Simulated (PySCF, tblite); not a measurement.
# C₆H₁₁BF₂Si: geometry, infrared bands and NMR shifts

What infrared bands and NMR shifts should C₆H₁₁BF₂Si (`FB(F)C[Si@@H]1CC=CCC1`) show?

The runs use tblite 0.8.0 and PySCF 2.14.0, with density-fitted response routines of our own; the level of theory stands in each step. All values are computed, except where a source is named. Atoms count from 0, in the outputs and in this text.

### 1 Starting geometry

21 atoms, charge 0, multiplicity 1; geometry from: force field or distance geometry start.

Bonds of the start (Å): F0–B1 1.48, B1–F2 1.46, B1–C3 1.57, C3–Si4 1.83, Si4–C5 1.90, C5–C6 1.51, C6–C7 1.33, C7–C8 1.46, C8–C9 1.51, C9–Si4 1.84, C3–H10 1.12, C3–H11 1.13, Si4–H12 1.49, C5–H13 1.10, C5–H14 1.11, C6–H15 1.09, C7–H16 1.10, C8–H17 1.12, C8–H18 1.14, C9–H19 1.13, C9–H20 1.13.

### 2 Relaxing the molecule with GFN2-xTB

Job settings and geometry (Å):

```
{"job": {"kind": "relax", "xc": "GFN2-xTB", "basis": "xTB"}, "charge": 0, "multiplicity": 1}
F      4.139200    -0.033800    -1.184500
B      2.833800     0.452600    -0.694100
F      2.765700     1.902600    -0.586900
C      2.231700    -0.392000     0.480100
Si     0.423500    -0.295400     0.725900
C     -0.563100    -1.484500    -0.373500
C     -1.955500    -1.324800     0.178900
C     -2.411000    -0.074900     0.208100
C     -1.679600     1.097700    -0.255200
C     -0.361700     1.344800     0.437400
H      2.785700    -0.194400     1.434500
H      2.462400    -1.476900     0.253900
H      0.105300    -0.694200     2.122500
H     -0.157900    -2.493600    -0.229400
H     -0.545700    -1.131600    -1.423700
H     -2.530100    -2.181600     0.544800
H     -3.431300     0.044700     0.607800
H     -1.551700     1.065300    -1.365500
H     -2.317800     1.994100     0.037700
H      0.287800     2.023200    -0.185200
H     -0.538600     1.869900     1.420700
```

Run with:

```sh
$ OMP_NUM_THREADS=1 python probes_run.py task.json out
```

The driver reads the jobs from task.json and runs them one after another.

Output:

```text
step      E/eV     max force
  0    -840.58166    4.557
  1    -841.41790    2.969
  2    -841.75272    2.618
  3    -841.88789    1.179
  4    -841.98405    0.943
  5    -842.01407    0.607
  6    -842.04209    0.452
  7    -842.06806    0.551
  8    -842.08966    0.460
  9    -842.10261    0.255
 10    -842.11075    0.217
 11    -842.11651    0.193
 12    -842.12160    0.213
 13    -842.12622    0.153
 14    -842.12998    0.162
 15    -842.13296    0.142
 16    -842.13557    0.133
 17    -842.13811    0.148
 18    -842.14044    0.125
 19    -842.14246    0.114
 20    -842.14434    0.112
 21    -842.14638    0.158
 22    -842.14874    0.191
 23    -842.15122    0.147
 24    -842.15342    0.090
 25    -842.15540    0.097
 26    -842.15774    0.161
 27    -842.16101    0.202
 28    -842.16566    0.184
 29    -842.17168    0.191
 30    -842.17850    0.177
 31    -842.18532    0.206
 32    -842.19188    0.221
 33    -842.19784    0.165
 34    -842.19918    0.522
 35    -842.20435    0.302
 36    -842.20868    0.153
 37    -842.21241    0.120
 38    -842.22147    0.205
 39    -842.22761    0.220
 40    -842.23407    0.258
 41    -842.23948    0.130
 42    -842.24386    0.190
 43    -842.24979    0.199
 44    -842.25450    0.256
 45    -842.25812    0.136
 46    -842.26078    0.160
 47    -842.26504    0.190
 48    -842.26835    0.161
 49    -842.27093    0.145
 50    -842.27223    0.074
 51    -842.27316    0.133
 52    -842.27447    0.113
 53    -842.27668    0.085
 54    -842.27862    0.110
 55    -842.27999    0.098
 56    -842.28162    0.097
 57    -842.28340    0.097
 58    -842.28473    0.195
 59    -842.28638    0.084
 60    -842.28767    0.076
 61    -842.28933    0.077
 62    -842.29022    0.069
 63    -842.29162    0.073
 64    -842.29288    0.157
 65    -842.29401    0.096
 66    -842.29551    0.105
 67    -842.29723    0.102
 68    -842.29830    0.104
 69    -842.29955    0.095
 70    -842.30061    0.089
 71    -842.30150    0.086
 72    -842.30210    0.067
 73    -842.30250    0.054
 74    -842.30286    0.042
 75    -842.30341    0.062
 76    -842.30424    0.074
 77    -842.30524    0.057
 78    -842.30604    0.057
 79    -842.30654    0.059
 80    -842.30703    0.054
 81    -842.30771    0.047
 82    -842.30851    0.042
 83    -842.30923    0.051
 84    -842.30975    0.047
 85    -842.31020    0.057
 86    -842.31068    0.049
 87    -842.31112    0.059
 88    -842.31146    0.042
 89    -842.31171    0.036
 90    -842.31202    0.046
 91    -842.31244    0.047
 92    -842.31299    0.051
 93    -842.31357    0.058
 94    -842.31407    0.049
 95    -842.31446    0.038
 96    -842.31481    0.041
 97    -842.31522    0.046
 98    -842.31573    0.050
 99    -842.31628    0.053
100    -842.31680    0.051
101    -842.31731    0.049
102    -842.31795    0.067
103    -842.31878    0.088
104    -842.31970    0.075
105    -842.32065    0.056
106    -842.32142    0.051
107    -842.32192    0.052
108    -842.32239    0.045
109    -842.32291    0.040
110    -842.32334    0.043
111    -842.32368    0.037
112    -842.32400    0.034
113    -842.32421    0.027
114    -842.32434    0.025
115    -842.32444    0.023
116    -842.32454    0.019
117    -842.32462    0.020
118    -842.32469    0.023
119    -842.32476    0.020
120    -842.32484    0.016
121    -842.32490    0.018
122    -842.32496    0.017
123    -842.32501    0.019
124    -842.32506    0.016
125    -842.32510    0.013
126    -842.32515    0.018
127    -842.32520    0.024
128    -842.32526    0.030
129    -842.32532    0.028
130    -842.32539    0.024
131    -842.32546    0.017
132    -842.32554    0.019
133    -842.32561    0.017
134    -842.32567    0.014
135    -842.32573    0.016
136    -842.32577    0.014
137    -842.32581    0.014
138    -842.32586    0.014
139    -842.32589    0.011
140    -842.32592    0.010
141    -842.32594    0.008
```

Step by step: (not every step is listed)

| step | energy from step 0 (eV) | largest force (eV/Å) |
| --- | --- | --- |
| 0 | 0.0000 | 4.5567 |
| 1 | -0.8362 | 2.9690 |
| 2 | -1.1711 | 2.6183 |
| 3 | -1.3062 | 1.1792 |
| 4 | -1.4024 | 0.9426 |
| 5 | -1.4324 | 0.6070 |
| 6 | -1.4604 | 0.4523 |
| 7 | -1.4864 | 0.5512 |
| 8 | -1.5080 | 0.4595 |
| 20 | -1.5627 | 0.1123 |
| 32 | -1.6102 | 0.2210 |
| 44 | -1.6728 | 0.2556 |
| 56 | -1.7000 | 0.0966 |
| 68 | -1.7166 | 0.1044 |
| 80 | -1.7254 | 0.0538 |
| 92 | -1.7313 | 0.0510 |
| 104 | -1.7380 | 0.0746 |
| 116 | -1.7429 | 0.0193 |
| 128 | -1.7436 | 0.0300 |
| 136 | -1.7441 | 0.0140 |
| 137 | -1.7441 | 0.0145 |
| 138 | -1.7442 | 0.0137 |
| 139 | -1.7442 | 0.0108 |
| 140 | -1.7443 | 0.0099 |
| 141 | -1.7443 | 0.0077 |

Distances of close pairs at the start and the end, largest changes first:

| bond | before (Å) | after (Å) | change (Å) |
| --- | --- | --- | --- |
| F0–B1 | 1.477 | 1.325 | -0.152 |
| B1–F2 | 1.456 | 1.324 | -0.131 |
| C3–Si4 | 1.827 | 1.930 | +0.103 |
| Si4–C9 | 1.841 | 1.903 | +0.061 |
| C8–H18 | 1.139 | 1.092 | -0.047 |
| C3–H11 | 1.132 | 1.086 | -0.046 |
| C7–C8 | 1.458 | 1.498 | +0.041 |
| C9–H20 | 1.129 | 1.090 | -0.038 |

The end geometry stands in the next job.

### 3 Vibrational analysis with GFN2-xTB

Job settings and geometry (Å):

```
{"job": {"kind": "ir", "xc": "GFN2-xTB", "basis": "xTB"}, "charge": 0, "multiplicity": 1}
F      2.176012    -0.122160    -2.047381
B      2.344466     0.475975    -0.877176
F      2.448333     1.792472    -0.976078
C      2.321246    -0.275539     0.475812
Si     0.506863    -0.433475     1.115695
C     -0.469420    -1.619593    -0.018002
C     -1.899686    -1.192207    -0.115360
C     -2.268767     0.072032    -0.260989
C     -1.291554     1.207499    -0.296300
C     -0.413978     1.224785     0.967122
H      2.886037     0.253274     1.237607
H      2.723802    -1.280733     0.390259
H      0.575840    -0.917049     2.504861
H     -0.412599    -2.654524     0.315624
H     -0.025843    -1.587589    -1.017636
H     -2.647763    -1.971686    -0.076044
H     -3.316737     0.321032    -0.347453
H     -0.642884     1.105670    -1.172591
H     -1.824053     2.155733    -0.389714
H      0.275924     2.066818     0.909238
H     -1.054159     1.396208     1.832739
```

Output:

```text
mode    cm-1     km/mol
  1      31.3      0.45
  2      35.1      0.58
  3      55.5      0.10
  4      95.2      1.38
  5     136.1      0.69
  6     183.1      4.25
  7     228.5      4.53
  8     297.3     10.39
  9     304.9      1.95
 10     359.4      2.06
 11     426.5     21.26
 12     449.8      6.09
 13     523.6     21.07
 14     582.0     51.39
 15     620.2     10.70
 16     631.6     67.49
 17     648.9     44.53
 18     703.1     23.70
 19     740.0    138.33
 20     742.6     77.82
 21     789.6     90.98
 22     794.8    101.89
 23     807.2     17.70
 24     816.9     75.22
 25     902.3      0.94
 26     929.8      0.61
 27     973.2     12.88
 28    1005.7     56.32
 29    1018.2      4.92
 30    1089.9     10.12
 31    1105.3    166.94
 32    1117.7      4.86
 33    1133.1     19.76
 34    1171.3      3.77
 35    1220.8     26.70
 36    1251.4    317.08
 37    1254.2     69.52
 38    1264.4    414.70
 39    1282.5     11.89
 40    1318.4      4.91
 41    1356.5     10.98
 42    1450.7      7.02
 43    1454.3     10.00
 44    1473.2      2.53
 45    1492.3      1.18
 46    1711.0     11.98
 47    2192.6    355.06
 48    2931.8     24.52
 49    2938.3     17.31
 50    2980.6     36.21
 51    2985.4     47.36
 52    2996.6     21.44
 53    3004.7     26.77
 54    3029.5     19.21
 55    3035.0     18.80
 56    3056.4     28.44
 57    3075.3     88.97
```

The strongest bands and the atoms that carry them (share of the mass-weighted mode):

| cm⁻¹ | km/mol | atoms |
| --- | --- | --- |
| 740 | 138.3 | Si4 23 %, C3 22 %, C9 14 %, H10 13 % |
| 790 | 91.0 | C5 19 %, H14 17 %, H13 15 % |
| 795 | 101.9 | C5 20 %, Si4 16 % |
| 1105 | 166.9 | H10 41 %, H11 32 %, C3 23 % |
| 1251 | 317.1 | B1 63 %, F2 10 % |
| 1264 | 414.7 | B1 64 % |
| 2193 | 355.1 | H12 97 % |
| 3075 | 89.0 | H16 69 %, H15 23 % |

### 4 Shielding tensors: PBE0/pcSseg-1

Settings changed since step 3:

```diff
@@ -1,2 +1,2 @@
-{"job": {"kind": "ir", "xc": "GFN2-xTB", "basis": "xTB"}, "charge": 0, "multiplicity": 1}
+{"job": {"kind": "nmr", "xc": "PBE0", "basis": "pcSseg-1"}, "charge": 0, "multiplicity": 1}
 F      2.176012    -0.122160    -2.047381
```

Level: GIAO PBE0/pcSseg-1 NMR shielding, non-relativistic, gas phase.

Output:

```text
coarse grid: 18224 points
cycle   1  E = -748.5605359651  dE =  1.150e+00  |g| = 7.554e-01  |ddm| = 4.146e+00
cycle   2  E = -748.5119751816  dE =  4.856e-02  |g| = 9.602e-01  |ddm| = 1.119e+00
cycle   3  E = -748.6730384665  dE = -1.611e-01  |g| = 7.541e-02  |ddm| = 6.300e-01
cycle   4  E = -748.6739700332  dE = -9.316e-04  |g| = 3.162e-02  |ddm| = 7.400e-02
cycle   5  E = -748.6741853271  dE = -2.153e-04  |g| = 6.089e-03  |ddm| = 2.715e-02
cycle   6  E = -748.6741923384  dE = -7.011e-06  |g| = 2.934e-03  |ddm| = 8.609e-03
final grid: 172688 points
cycle   7  E = -748.7414518977  dE = -7.001e-05  |g| = 1.030e-02  |ddm| = 3.520e-02
cycle   8  E = -748.7414310499  dE =  2.085e-05  |g| = 1.371e-02  |ddm| = 2.041e-02
cycle   9  E = -748.7414778232  dE = -4.677e-05  |g| = 1.881e-03  |ddm| = 1.218e-02
cycle  10  E = -748.7414786828  dE = -8.595e-07  |g| = 3.984e-04  |ddm| = 1.826e-03
cycle  11  E = -748.7414787213  dE = -3.856e-08  |g| = 8.661e-05  |ddm| = 4.434e-04
cycle  12  E = -748.7414787229  dE = -1.537e-09  |g| = 3.546e-05  |ddm| = 1.154e-04
cycle  13  E = -748.7414787232  dE = -3.040e-10  |g| = 2.910e-06  |ddm| = 3.087e-05
converged SCF energy = -748.7414787232

GIAO shielding tensors (ppm)
atom      isotropic    diamagn.    paramagn.     s11        s22        s33       span
  0 F      240.041     469.096    -229.055     68.022    291.646    360.454    292.432
  1 B       70.723     193.669    -122.946     36.237     81.867     94.066     57.829
  2 F      242.499     467.536    -225.037     73.073    296.475    357.949    284.876
  3 C      186.446     259.866     -73.420    179.392    184.823    195.123     15.731
  4 Si     369.417     881.889    -512.472    343.644    372.918    391.687     48.043
  5 C      174.997     255.647     -80.651    157.190    179.419    188.381     31.191
  6 C       52.358     255.039    -202.682    -65.318     61.937    160.453    225.770
  7 C       45.533     256.073    -210.540    -73.039     51.461    158.177    231.216
  8 C      162.189     249.996     -87.807    151.165    166.127    169.274     18.109
  9 C      175.712     254.714     -79.002    161.648    180.218    185.271     23.623
 10 H       31.325      30.089       1.236     27.292     27.952     38.730     11.438
 11 H       31.368      30.726       0.642     27.245     28.447     38.412     11.167
 12 H       27.206      30.235      -3.028     23.777     24.552     33.290      9.512
 13 H       29.956      31.482      -1.526     25.105     28.225     36.537     11.432
 14 H       30.140      33.322      -3.182     25.516     28.286     36.616     11.100
 15 H       25.555      30.217      -4.662     22.454     26.918     27.293      4.840
 16 H       25.396      30.599      -5.203     22.942     26.219     27.027      4.085
 17 H       29.924      33.408      -3.483     25.871     28.741     35.161      9.290
 18 H       29.221      31.187      -1.966     23.953     27.229     36.480     12.528
 19 H       30.717      33.202      -2.485     26.585     28.454     37.113     10.527
 20 H       30.979      32.050      -1.071     25.899     28.314     38.723     12.824
```

Run time: 70 s. Hardware: 1 thread of Arm Neoverse V1, shared host; peak memory 1.1 GiB.

The references, computed at this level on geometries of the same kind, shield at (ppm): 1H TMS 31.72, 13C TMS 186.9, 29Si TMS 349.2, 19F CFCl3 170.9, 11B BF3·OEt2 100.1. Their shielding less the atom's gives the shift. The references are single molecules in the gas phase, so shifts against H2O, NH3, PH3, H3PO4 or CFCl3 are not on the usual liquid scales and can be off by tens of ppm. Atoms listed in one row are averaged.

| atoms | environment | σ (ppm) | δ (ppm) | δ scaled to CDCl3 |
| --- | --- | --- | --- | --- |
| C7 | alkene CH | 45.5 | 141.4 | 136.1 |
| C6 | alkene CH | 52.4 | 134.6 | 129.4 |
| C8 | allylic sp3 CH2 | 162.2 | 24.7 | 22.2 |
| C5 | allylic sp3 CH2 bonded to Si | 175.0 | 11.9 | 9.7 |
| C9 | sp3 CH2 bonded to Si | 175.7 | 11.2 | 9.0 |
| C3 | sp3 CH2 bonded to B and Si | 186.4 | 0.5 | -1.4 |
| H16 | hydrogen on an alkene CH | 25.40 | 6.32 | 6.06 |
| H15 | hydrogen on an alkene CH | 25.55 | 6.16 | 5.91 |
| H12 | hydrogen on a silicon bonded to 3 C, in a 6-membered ring | 27.21 | 4.51 | – |
| H18 | hydrogen on an allylic sp3 CH2 | 29.22 | 2.50 | 2.46 |
| H17 | hydrogen on an allylic sp3 CH2 | 29.92 | 1.79 | 1.80 |
| H13 | hydrogen on an allylic sp3 CH2 bonded to Si | 29.96 | 1.76 | 1.77 |
| H14 | hydrogen on an allylic sp3 CH2 bonded to Si | 30.14 | 1.58 | 1.59 |
| H19 | hydrogen on an sp3 CH2 bonded to Si | 30.72 | 1.00 | 1.05 |
| H20 | hydrogen on an sp3 CH2 bonded to Si | 30.98 | 0.74 | 0.80 |
| H10 | hydrogen on an sp3 CH2 bonded to B and Si | 31.32 | 0.39 | 0.47 |
| H11 | hydrogen on an sp3 CH2 bonded to B and Si | 31.37 | 0.35 | 0.43 |
| F0, F2 | fluorine bonded to B | 241.3 | -70.3 | – |
| B1 | boron bonded to C, 2 F | 70.7 | 29.3 | – |
| Si4 | silicon bonded to 3 C, H, in a 6-membered ring | 369.4 | -20.3 | – |

The scaled column applies a straight-line fit of computed shieldings to shifts measured in CDCl3, and one for carbons that bear F (root-mean-square error 0.16 ppm for H, 1.9 ppm for C).

The run also stored atomic charges by several schemes (e):

| atoms | Mulliken | IAO | Hirshfeld | ESP fit |
| --- | --- | --- | --- | --- |
| F0, F2 | -0.30 | -0.32 | -0.14 | -0.31 |
| B1 | 0.78 | 0.71 | 0.30 | 0.80 |
| C3 | -0.77 | -0.73 | -0.24 | -0.83 |
| Si4 | 0.81 | 0.92 | 0.38 | 0.61 |
| C5 | -0.50 | -0.56 | -0.16 | -0.29 |
| C6 | -0.17 | -0.15 | -0.05 | -0.13 |
| C7 | -0.16 | -0.17 | -0.05 | -0.32 |
| C8 | -0.21 | -0.26 | -0.07 | 0.15 |
| C9 | -0.54 | -0.54 | -0.16 | -0.44 |

Mayer bond orders: F0–B1 1.08, B1–F2 1.09, B1–C3 1.02, C3–Si4 0.89, Si4–C5 0.90, C5–C6 1.05, C6–C7 1.92, C7–C8 1.04, C8–C9 1.03, C9–Si4 0.92.

Ring of atoms Si4, C5, C6, C7, C8, C9: NICS(0) -1.5, NICS(1) -3.2, NICS(1)zz -0.6 ppm (means of both faces; NICS(1) differs between them: -4.4 and -2.1).

### 5 Outcome

```
                                                                 quantity                                                                 value
                                strongest single infrared mode (GFN2-xTB)                                                 1264 cm⁻¹, 415 km/mol
                                             zero-point energy (GFN2-xTB)                                                        100.4 kcal/mol
                                   13C shifts against TMS (PBE0/pcSseg-1)                               141.4, 134.6, 24.7, 11.9, 11.2, 0.5 ppm
                                    1H shifts against TMS (PBE0/pcSseg-1)  6.32, 6.16, 4.51, 2.50, 1.79, 1.76, 1.58, 1.00, 0.74, 0.39, 0.35 ppm
19F shifts against CFCl3 (PBE0/pcSseg-1, means over atoms taken as alike)                                                             -70.3 ppm
                              11B shifts against BF3·OEt2 (PBE0/pcSseg-1)                                                              29.3 ppm
                                  29Si shifts against TMS (PBE0/pcSseg-1)                                                             -20.3 ppm
```

In words: The optimisation took 141 steps and gained 1.744 eV; among the close pairs (by a distance rule), F0–B1 changed most, from 1.477 to 1.325 Å. No mode is imaginary among the 57: a minimum at this level. The strongest single mode, at 1264 cm⁻¹, moves mainly B1. Unscaled tight-binding wavenumbers are off by several per cent, some by more. Its intensities can rank the bands wrongly. At PBE0/pcSseg-1: The largest span, 289 ppm, is at F0, F2, where the paramagnetic term is -227 ppm.
